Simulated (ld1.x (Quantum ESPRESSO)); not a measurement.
# Pseudopotential generation for Pm: PAW, PBE

Do these settings give a usable potential? It is generated, then checked for transferability, scattering, ghosts and hardness.

Method: ld1.x (Quantum ESPRESSO) 7.5, PBE, scalar-relativistic.

## 1. Starting point

The settings as typed:

| Item | Value |
| --- | --- |
| element | promethium (Pm, Z = 61) |
| type | PAW |
| frozen core | [Kr] 4d10 |
| valence charge | 15 |
| reference configuration | 4f5 5s2 5p6 5d0 6s2 6p0 |
| partial waves | 5s (bound): rcut 1.85, rcutus 2.35 bohr; 6s (bound): rcut 1.85, rcutus 2.35 bohr; 5p (bound): rcut 2.30, rcutus 2.60 bohr; 6p (bound, empty): rcut 2.30, rcutus 2.60 bohr; 5d (bound, empty): rcut 1.75, rcutus 2.40 bohr; 5d channel at 0.6 Ry: rcut 1.75, rcutus 2.40 bohr; 4f (bound): rcut 1.10, rcutus 1.25 bohr; 4f channel at 2.9 Ry: rcut 1.10, rcutus 1.25 bohr |
| local potential | all-electron potential smoothed inside 2.00 bohr (lloc = -1) |
| core correction | Bessel-smoothed model core inside 0.95 bohr |
| augmentation charge | GAUSS, radius 0.90 bohr |

An earlier all-electron run gives the scale for the radii.

All-electron outer shells of the reference configuration (PBE, scalar-relativistic, ld1.x):

```json
{"shell": "4p", "level (eV)": "-236.70", "outermost node (bohr)": "0.31", "outermost maximum (bohr)": "0.58"}
{"shell": "4d", "level (eV)": "-122.76", "outermost node (bohr)": "0.29", "outermost maximum (bohr)": "0.60"}
{"shell": "5s", "level (eV)": "-41.87", "outermost node (bohr)": "0.70", "outermost maximum (bohr)": "1.29"}
{"shell": "5p", "level (eV)": "-22.67", "outermost node (bohr)": "0.75", "outermost maximum (bohr)": "1.46"}
{"shell": "6s", "level (eV)": "-3.54", "outermost node (bohr)": "1.74", "outermost maximum (bohr)": "3.72"}
{"shell": "4f", "level (eV)": "-2.15", "outermost node (bohr)": "–", "outermost maximum (bohr)": "0.64"}
{"shell": "5d", "level (eV)": "-1.80", "outermost node (bohr)": "0.86", "outermost maximum (bohr)": "2.20"}
{"shell": "6p", "level (eV)": "-1.22", "outermost node (bohr)": "2.10", "outermost maximum (bohr)": "5.02"}
```

## 2. Generation

Contents of Pm.in:

```
 &input
   title='Pm', zed=61., rel=1, dft='PBE', iswitch=3,
   config='[Xe] 4f5 5d0 6s2 6p0',
   nld=4, rlderiv=2.85, eminld=-5.0, emaxld=5.0, deld=0.02
 /
 &inputp
   pseudotype=3, lpaw=.true., tm=.true., lloc=-1, rcloc=2.00,
   nlcc=.true., new_core_ps=.true., rcore=0.95,
   which_augfun='GAUSS', rmatch_augfun=0.90,
   file_pseudopw='Pm.UPF', file_wfcaegen='ae.wfc', file_wfcncgen='nc.wfc', file_beta='beta', file_chi='chi', file_wfcusgen='us.wfc'
 /
8
5S  1  0   2.00   0.00  1.85  2.35  0.0
6S  2  0   2.00   0.00  1.85  2.35  0.0
5P  2  1   6.00   0.00  2.30  2.60  0.0
6P  3  1   0.00   0.00  2.30  2.60  0.0
5D  3  2   0.00   0.00  1.75  2.40  0.0
5D  3  2   0.00   0.60  1.75  2.40  0.0
4F  4  3   5.00   0.00  1.10  1.25  0.0
4F  4  3   0.00   2.90  1.10  1.25  0.0
 &test
   configts(1)='4f5 5s2 5p6 5d0 6s2 6p0'
 /
```

Command:

```bash
$ ld1.x < Pm.in > Pm.out
```

What the program wrote to Pm.out (without the banner and most projector matrices):

```text
     Program LD1 v.7.5
     --------------------------- All-electron run ----------------------------

     Pm
     scalar relativistic calculation

     atomic number is 61.00
     dft =PBE   lsd =0 sic =0 latt =0  beta=0.20 tr2=1.0E-14
     Exchange-correlation= PBE
                           (   1   4   3   4   0   0   0)
     mesh =1259 r(mesh) = 100.89962 a.u. xmin = -7.00 dx = 0.01250
     1 Ry =  13.60569312 eV, c = 137.03599908

     n l     nl                  e(Ry)          e(Ha)          e(eV)
     1 0     1S 1( 2.00)     -3309.2406     -1654.6203    -45024.5119
     2 0     2S 1( 2.00)      -538.0379      -269.0189     -7320.3782
     2 1     2P 1( 6.00)      -480.4554      -240.2277     -6536.9290
     3 0     3S 1( 2.00)      -117.3281       -58.6640     -1596.3299
     3 1     3P 1( 6.00)       -99.2502       -49.6251     -1350.3677
     4 0     4S 1( 2.00)       -23.3280       -11.6640      -317.3940
     4 1     4P 1( 6.00)       -17.3969        -8.6985      -236.6970
     3 2     3D 1(10.00)       -74.4846       -37.2423     -1013.4152
     5 0     5S 1( 2.00)        -3.0775        -1.5388       -41.8717
     5 1     5P 1( 6.00)        -1.6663        -0.8331       -22.6710
     4 2     4D 1(10.00)        -9.0225        -4.5113      -122.7576
     4 3     4F 1( 5.00)        -0.1582        -0.0791        -2.1523
     5 2     5D 1( 0.00)        -0.1325        -0.0662        -1.8027
     6 0     6S 1( 2.00)        -0.2603        -0.1302        -3.5419
     6 1     6P 1( 0.00)        -0.0897        -0.0448        -1.2198

     final scf error:  5.3E-15 reached in  32 iterations

     Etot =  -20041.139296 Ry,  -10020.569648 Ha, -272673.591103 eV

     Ekin =   21377.325812 Ry,   10688.662906 Ha,  290853.334783 eV
     Encl =  -48731.525912 Ry,  -24365.762956 Ha, -663026.186974 eV
     Eh   =    7770.315099 Ry,    3885.157549 Ha,  105720.522701 eV
     Exc  =    -457.254295 Ry,    -228.627147 Ha,   -6221.261614 eV

     normalization and overlap integrals

     s(1S/1S) =  1.000000  <r> =   0.0232  <r2> =    0.0007  r(max) =   0.0148
     s(2S/2S) =  1.000000  <r> =   0.0990  <r2> =    0.0116  r(max) =   0.0843
     s(2P/2P) =  1.000000  <r> =   0.0871  <r2> =    0.0093  r(max) =   0.0673
     s(3S/3S) =  1.000000  <r> =   0.2605  <r2> =    0.0775  r(max) =   0.2379
     s(3P/3P) =  1.000000  <r> =   0.2588  <r2> =    0.0776  r(max) =   0.2350
     s(4S/4S) =  1.000000  <r> =   0.5929  <r2> =    0.3966  r(max) =   0.5497
     s(4P/4P) =  1.000000  <r> =   0.6278  <r2> =    0.4481  r(max) =   0.5779
     s(3D/3D) =  1.000000  <r> =   0.2362  <r2> =    0.0657  r(max) =   0.1924
     s(5S/5S) =  1.000000  <r> =   1.4405  <r2> =    2.3351  r(max) =   1.2861
     s(5P/5P) =  1.000000  <r> =   1.6938  <r2> =    3.2647  r(max) =   1.4574
     s(4D/4D) =  1.000000  <r> =   0.6882  <r2> =    0.5498  r(max) =   0.6000
     s(4F/4F) =  1.000000  <r> =   1.0687  <r2> =    1.6306  r(max) =   0.6387
     s(5D/5D) =  1.000000  <r> =   3.3295  <r2> =   13.9176  r(max) =   2.2015
     s(6S/6S) =  1.000000  <r> =   4.3769  <r2> =   21.7639  r(max) =   3.7215
     s(6P/6P) =  1.000000  <r> =   6.1009  <r2> =   42.8032  r(max) =   5.0235

     ------------------------ End of All-electron run ------------------------

     --------------------- Generating PAW atomic setup --------------------

      Generating local potential from pseudized AE potential:
      Matching radius rcloc =   2.0000

      Local pseudo, rcloc= 1.992 Estimated cut-off energy=     6.32 Ry

      Computing core charge for nlcc:

       r > 0.95 : true rho core
      Core charge pseudized with two Bessel functions
      Integrated core pseudo-charge :  24.15
      Wfc-us  5S rcutus= 2.373  Estimated cut-off energy=     9.87 Ry
      Wfc-us  6S rcutus= 2.373  Estimated cut-off energy=    19.91 Ry
      Wfc-us  5P rcutus= 2.622  Estimated cut-off energy=    12.37 Ry
      Wfc-us  6P rcutus= 2.622  Estimated cut-off energy=    22.68 Ry
      Wfc-us  5D rcutus= 2.373  Estimated cut-off energy=    19.81 Ry
      Wfc-us  5D rcutus= 2.373  Estimated cut-off energy=    21.72 Ry
      Wfc-us  4F rcutus= 1.239  Estimated cut-off energy=   102.28 Ry
      Wfc-us  4F rcutus= 1.239  Estimated cut-off energy=   161.83 Ry

     Required augmentation: GAUSS   radius:    0.900000
     Message from routine us2paw:
     GAUSS augmentation functions are ususally harder than BESSEL; use BESSEL instead unless you have discontinuity in local potential

     Estimated PAW energy = -568.886062 Ryd

     The PAW screened D coefficients
     5.97522     3.18548     0.00000     0.00000     0.00000     0.00000
     0.00000     0.00000
     3.18548     1.49627     0.00000     0.00000     0.00000     0.00000
     0.00000     0.00000
     0.00000     0.00000     0.63876     0.64206     0.00000     0.00000
     0.00000     0.00000
     0.00000     0.00000     0.64206     0.26544     0.00000     0.00000
     0.00000     0.00000
     0.00000     0.00000     0.00000     0.00000     0.15453     0.15217
     0.00000     0.00000
     0.00000     0.00000     0.00000     0.00000     0.15217     0.15440
     0.00000     0.00000
     0.00000     0.00000     0.00000     0.00000     0.00000     0.00000
    -4.53135    -3.13202
     0.00000     0.00000     0.00000     0.00000     0.00000     0.00000
    -3.13202    -3.39017

     The PAW descreened D coefficients (US)
    -1.09727    -1.39658     0.00000     0.00000     0.00000     0.00000
     0.00000     0.00000
    -1.39658    -1.02215     0.00000     0.00000     0.00000     0.00000
     0.00000     0.00000
     0.00000     0.00000     1.74225    -0.93434     0.00000     0.00000
     0.00000     0.00000
     0.00000     0.00000    -0.93434    -0.82114     0.00000     0.00000
     0.00000     0.00000
     0.00000     0.00000     0.00000     0.00000    -0.09362    -0.04509
     0.00000     0.00000
     0.00000     0.00000     0.00000     0.00000    -0.04509     0.00458
     0.00000     0.00000
     0.00000     0.00000     0.00000     0.00000     0.00000     0.00000
    -0.11589    -0.61433
     0.00000     0.00000     0.00000     0.00000     0.00000     0.00000
    -0.61433    -2.01941

     ------------------- End of pseudopotential generation -------------------

     [... the all-electron block is printed once more ...]


     Computing logarithmic derivative in   2.84452
     Computing logarithmic derivative in   2.84452
     Computing the partial wave expansion
     R is outside the sphere for l=    0 j= 0.00
     R is outside the sphere for l=    0 j= 0.00
     R is outside the sphere for l=    1 j= 0.00
     R is outside the sphere for l=    1 j= 0.00
     R is outside the sphere for l=    2 j= 0.00
     R is outside the sphere for l=    2 j= 0.00
     R is outside the sphere for l=    3 j= 0.00
     R is outside the sphere for l=    3 j= 0.00

     ---------------------- Testing the pseudopotential ----------------------

     Pm
     scalar relativistic calculation

     atomic number is 61.00   valence charge is 15.00
     dft = SLA  PW   PBX  PBC   lsd =0 sic =0 latt =0  beta=0.20 tr2=1.0E-14
     mesh =1259 r(mesh) = 100.89962 xmin = -7.00 dx = 0.01250

     n l     nl             e AE (Ry)        e PS (Ry)    De AE-PS (Ry)
     4 3     4F   1( 5.00)       -0.15819       -0.15835        0.00016
     1 0     5S   1( 2.00)       -3.07751       -3.07758        0.00006
     2 1     5P   1( 6.00)       -1.66629       -1.66637        0.00009
     3 2     5D   1( 0.00)       -0.13249       -0.13254        0.00005
     2 0     6S   1( 2.00)       -0.26032       -0.26035        0.00002
     3 1     6P   1( 0.00)       -0.08965       -0.08968        0.00002

     eps = 2.2E-15  iter = 15

     Etot =  -20041.139296 Ry,  -10020.569648 Ha, -272673.591103 eV
     Etotps =  -568.886067 Ry,    -284.443033 Ha,   -7740.089247 eV

     Ekin =     265.840098 Ry,     132.920049 Ha,    3616.938794 eV
     Encl =    -500.967807 Ry,    -250.483904 Ha,   -6816.014248 eV
     Ehrt =     123.495559 Ry,      61.747779 Ha,    1680.242675 eV
     Ecxc =    -457.253917 Ry,    -228.626958 Ha,   -6221.256468 eV
     (Ecc =     -78.739994 Ry,     -39.369997 Ha,   -1071.312197 eV)

     ---------------------- End of pseudopotential test ----------------------
```

Wall time 2.4 s (1 thread of Neoverse-V2, shared host). (Generation and the later configuration tests together.)

Partial waves on a coarse radial grid (AE all-electron, PS pseudo):

```csv
r (bohr),6p AE,6p PS,5d AE,5d PS
0.130,0.0380,0.0118,0.1450,0.0009
0.260,0.0324,0.0454,0.0283,0.0068
0.390,-0.0760,0.0962,-0.1653,0.0220
0.520,-0.1013,0.1569,-0.2319,0.0494
0.650,-0.0514,0.2192,-0.1826,0.0897
0.780,0.0247,0.2748,-0.0746,0.1421
0.910,0.0947,0.3164,0.0501,0.2035
1.040,0.1451,0.3392,0.1690,0.2699
1.170,0.1730,0.3410,0.2727,0.3365
1.300,0.1808,0.3224,0.3582,0.3986
1.430,0.1720,0.2865,0.4255,0.4525
1.560,0.1507,0.2378,0.4765,0.4957
1.690,0.1206,0.1818,0.5134,0.5274
1.820,0.0847,0.1235,0.5385,0.5481
1.950,0.0455,0.0669,0.5541,0.5597
2.080,0.0049,0.0146,0.5621,0.5645
2.210,-0.0360,-0.0327,0.5642,0.5648
2.340,-0.0761,-0.0755,0.5618,0.5619
2.470,-0.1147,-0.1147,0.5560,0.5560
2.600,-0.1515,-0.1515,0.5477,0.5477
2.730,-0.1861,-0.1861,0.5375,0.5375
2.860,-0.2185,-0.2185,0.5260,0.5260
2.990,-0.2486,-0.2486,0.5136,0.5136
3.120,-0.2763,-0.2763,0.5007,0.5007
3.250,-0.3018,-0.3018,0.4875,0.4875
3.380,-0.3250,-0.3250,0.4741,0.4741
```

## 3. Transferability test

Contents of Pm.test.in:

```
 &input
   title='Pm', zed=61., rel=1, dft='PBE', iswitch=2,
   config='[Xe] 4f5 5d0 6s2 6p0'
 /
 &test
   file_pseudo='Pm.UPF', nconf=8,
   configts(1)='4f5 5s2 5p6 5d0 6s2 6p0',
   configts(2)='4f5 5s2 5p6 5d0 6s1 6p0',
   configts(3)='4f5 5s2 5p6 5d0 6s0 6p0',
   configts(4)='4f4 5s2 5p6 5d0 6s0 6p0',
   configts(5)='4f5 5s2 5p6 5d0.5 6s1.5 6p0',
   configts(6)='4f5 5s2 5p6 5d0 6s1.5 6p0',
   configts(7)='4f5 5s1 5p6 5d0 6s2 6p0',
   configts(8)='4f5 5s2 5p6 5d0 6s1 6p1'
 /
```

Command:

```bash
$ ld1.x < Pm.test.in > Pm.test.out
```

Pm.test.out, the pseudopotential blocks:

```text
     ---------------------- Testing the pseudopotential ----------------------

     Pm
     scalar relativistic calculation

     atomic number is 61.00   valence charge is 15.00
     dft =SLA  PW   PBX  PBC   lsd =0 sic =0 latt =0  beta=0.20 tr2=1.0E-14
     mesh =1259 r(mesh) = 100.89962 xmin = -7.00 dx = 0.01250

     n l     nl             e AE (Ry)        e PS (Ry)    De AE-PS (Ry)
     4 3     4F   1( 5.00)       -0.15819       -0.15835        0.00016
     1 0     5S   1( 2.00)       -3.07751       -3.07758        0.00006
     2 1     5P   1( 6.00)       -1.66629       -1.66637        0.00009
     3 2     5D   1( 0.00)       -0.13249       -0.13254        0.00005
     2 0     6S   1( 2.00)       -0.26032       -0.26035        0.00002
     3 1     6P   1( 0.00)       -0.08965       -0.08968        0.00002

     eps = 2.2E-15  iter = 15

     Etot =  -20041.139296 Ry,  -10020.569648 Ha, -272673.591103 eV
     Etotps =  -568.886067 Ry,    -284.443033 Ha,   -7740.089247 eV

     Ekin =     265.840098 Ry,     132.920049 Ha,    3616.938794 eV
     Encl =    -500.967807 Ry,    -250.483904 Ha,   -6816.014248 eV
     Ehrt =     123.495559 Ry,      61.747779 Ha,    1680.242675 eV
     Ecxc =    -457.253917 Ry,    -228.626958 Ha,   -6221.256468 eV
     (Ecc =     -78.739994 Ry,     -39.369997 Ha,   -1071.312197 eV)

     ---------------------- End of pseudopotential test ----------------------

     ---------------------- Testing the pseudopotential ----------------------

     Pm
     scalar relativistic calculation

     atomic number is 61.00   valence charge is 15.00
     dft =SLA  PW   PBX  PBC   lsd =0 sic =0 latt =0  beta=0.20 tr2=1.0E-14
     mesh =1259 r(mesh) = 100.89962 xmin = -7.00 dx = 0.01250

     n l     nl             e AE (Ry)        e PS (Ry)    De AE-PS (Ry)
     4 3     4F   1( 5.00)       -0.59916       -0.58245       -0.01671  !
     1 0     5S   1( 2.00)       -3.52342       -3.52328       -0.00015
     2 1     5P   1( 6.00)       -2.11112       -2.10546       -0.00566  !
     3 2     5D   1( 0.00)       -0.53395       -0.53240       -0.00155
     2 0     6S   1( 1.00)       -0.61079       -0.61300        0.00221
     3 1     6P   1( 0.00)       -0.38764       -0.38923        0.00159

     eps = 7.9E-15  iter = 33

     Etot =  -20040.707645 Ry,  -10020.353822 Ha, -272667.718180 eV
     Etotps =  -568.453435 Ry,    -284.226717 Ha,   -7734.202986 eV
     dEtot_ae =       0.431652 Ry
     dEtot_ps =       0.432632 Ry,   Delta E=      -0.000980 Ry

     Ekin =     266.687268 Ry,     133.343634 Ha,    3628.465127 eV
     Encl =    -495.331155 Ry,    -247.665578 Ha,   -6739.323694 eV
     Ehrt =     117.235916 Ry,      58.617958 Ha,    1595.075895 eV
     Ecxc =    -457.045463 Ry,    -228.522732 Ha,   -6218.420315 eV
     (Ecc =     -78.739994 Ry,     -39.369997 Ha,   -1071.312197 eV)

     ---------------------- End of pseudopotential test ----------------------

     ---------------------- Testing the pseudopotential ----------------------

     Pm
     scalar relativistic calculation

     atomic number is 61.00   valence charge is 15.00
     dft =SLA  PW   PBX  PBC   lsd =0 sic =0 latt =0  beta=0.20 tr2=1.0E-14
     mesh =1259 r(mesh) = 100.89962 xmin = -7.00 dx = 0.01250

     n l     nl             e AE (Ry)        e PS (Ry)    De AE-PS (Ry)
     4 3     4F   1( 5.00)       -1.11651       -1.06713       -0.04938  !
     1 0     5S   1( 2.00)       -4.04600       -4.04813        0.00213
     2 1     5P   1( 6.00)       -2.62929       -2.61508       -0.01421  !
     3 2     5D   1( 0.00)       -0.99993       -0.99650       -0.00343
     2 0     6S   1( 0.00)       -0.99884       -1.01314        0.01429  !
     3 1     6P   1( 0.00)       -0.71435       -0.72692        0.01257  !

     eps = 3.9E-15  iter = 22

     Etot =  -20039.903542 Ry,  -10019.951771 Ha, -272656.777802 eV
     Etotps =  -567.642846 Ry,    -283.821423 Ha,   -7723.174372 eV
     dEtot_ae =       1.235755 Ry
     dEtot_ps =       1.243220 Ry,   Delta E=      -0.007466 Ry

     Ekin =     268.512834 Ry,     134.256417 Ha,    3653.303221 eV
     Encl =    -489.696686 Ry,    -244.848343 Ha,   -6662.662831 eV
     Ehrt =     110.421838 Ry,      55.210919 Ha,    1502.365639 eV
     Ecxc =    -456.880833 Ry,    -228.440416 Ha,   -6216.180402 eV
     (Ecc =     -78.739994 Ry,     -39.369997 Ha,   -1071.312197 eV)

     ---------------------- End of pseudopotential test ----------------------
```

5 tests gave no usable energy difference (4f4 5s2 5p6 5d0 6s0 6p0; 4f5 5s2 5p6 5d0.5 6s1.5 6p0; 4f5 5s2 5p6 5d0 6s1.5 6p0; 4f5 5s1 5p6 5d0 6s2 6p0; others); the test run stopped with "negative rho".

The tests as a table, with energies relative to 4f5 5s2 5p6 5d0 6s2 6p0. The frozen-core shift comes from a second all-electron run, not shown, with the core orbitals held at their reference shape; it is that run's ΔE less the relaxed one.

```tsv
valence configuration	charge	ΔE all-electron (eV)	error AE − PS (meV)	frozen-core shift (meV)
4f5 5s2 5p6 5d0 6s1 6p0	+1	5.873	-13	+2.6
4f5 5s2 5p6 5d0 6s0 6p0	+2	16.813	-102	+6.7
```

## 4. Scattering by logarithmic derivatives

Taken from the files of the generation run. The phase is arctan(r·u′/u) with u = r·R, unwrapped, with energies in Ry. A pole is an energy at which the radial function vanishes at the test radius. The pseudo phase is shifted by a multiple of π to meet the all-electron one at the reference energy. Levels narrower than the energy grid can be missing from the poles. Left out: p, where the overlap operator is not positive , so their phases aren't trusted. The last column is the largest difference on the grid between −1 and +1 Ry.

```tsv
channel	radius (bohr)	reference (Ry)	poles AE	poles PS	window around the reference with phases within 0.05 rad (Ry)	largest difference near zero (rad)
s	2.85	-0.26	-2.97, 3.33	-2.97, 3.35	the whole range	0.001
d	2.85	-0.13	0.90	0.90	below 3.2	0.000
f	2.85	-0.16	-0.09, 3.79	-0.09, 3.79	the whole range	0.000
```

Phases (rad) along the scan:

```csv
E (Ry),s AE,s PS,d AE,d PS
-5.00,1.386,1.386,1.409,1.409
-4.48,1.367,1.367,1.399,1.399
-3.96,1.334,1.334,1.387,1.387
-3.44,1.217,1.217,1.372,1.372
-2.92,-1.618,-1.618,1.352,1.352
-2.40,-1.758,-1.758,1.325,1.325
-1.88,-1.815,-1.815,1.284,1.284
-1.36,-1.879,-1.879,1.212,1.212
-0.84,-1.976,-1.976,1.044,1.044
-0.32,-2.172,-2.172,0.276,0.276
0.20,-2.726,-2.726,-1.211,-1.211
0.72,-3.830,-3.829,-1.520,-1.520
1.24,-4.335,-4.334,-1.641,-1.641
1.76,-4.519,-4.518,-1.730,-1.730
2.28,-4.611,-4.610,-1.833,-1.835
2.80,-4.669,-4.668,-2.015,-2.025
3.32,-4.712,-4.710,-2.546,-2.611
3.84,-4.747,-4.745,-3.810,-3.909
4.36,-4.781,-4.779,-4.331,-4.375
4.88,-4.817,-4.816,-4.502,-4.532
```

## 5. Cutoff and ghost test in a Bessel basis

A separate test, outside the generator: the pseudo-atom's Hamiltonian at the reference potential is diagonalised in spherical Bessel functions j_l(qr) that vanish at 20 bohr, with q² up to the cutoff.

No cutoffs are read. The overlap operator is not positive in p (lowest eigenvalue -0.082), so the test is not defined there. The ghost test is not conclusive.

## 6. Summary of results

| quantity | value |
| --- | --- |
| cutoffs | not determined |
| bound ghosts | not determined |
| largest test error (AE − PS) | -102 meV, for 4f5 5s2 5p6 5d0 6s0 6p0 (5 tests unsolved) |
| largest phase difference near zero energy, channels read | 0.001 rad |
| lowest eigenvalue of the overlap (Bessel basis) | -0.082 (p) |

In words: The overlap operator is not positive definite in p, so a plane-wave run would break down once the basis is large enough. By total energies transferability is poor: the largest error is 102 meV on 16.8 eV, for 4f5 5s2 5p6 5d0 6s0 6p0. Freezing the core alone would shift it much less, so the error comes from the pseudisation. The test run broke off, so later configurations gave nothing; the verdict rests on few tests. No cutoffs are read. Ghosts could not be judged. Near zero energy the phases of the channels with partial waves that could be evaluated agree within 0.001 rad. These are tests on the free atom; a crystal test is still owed.
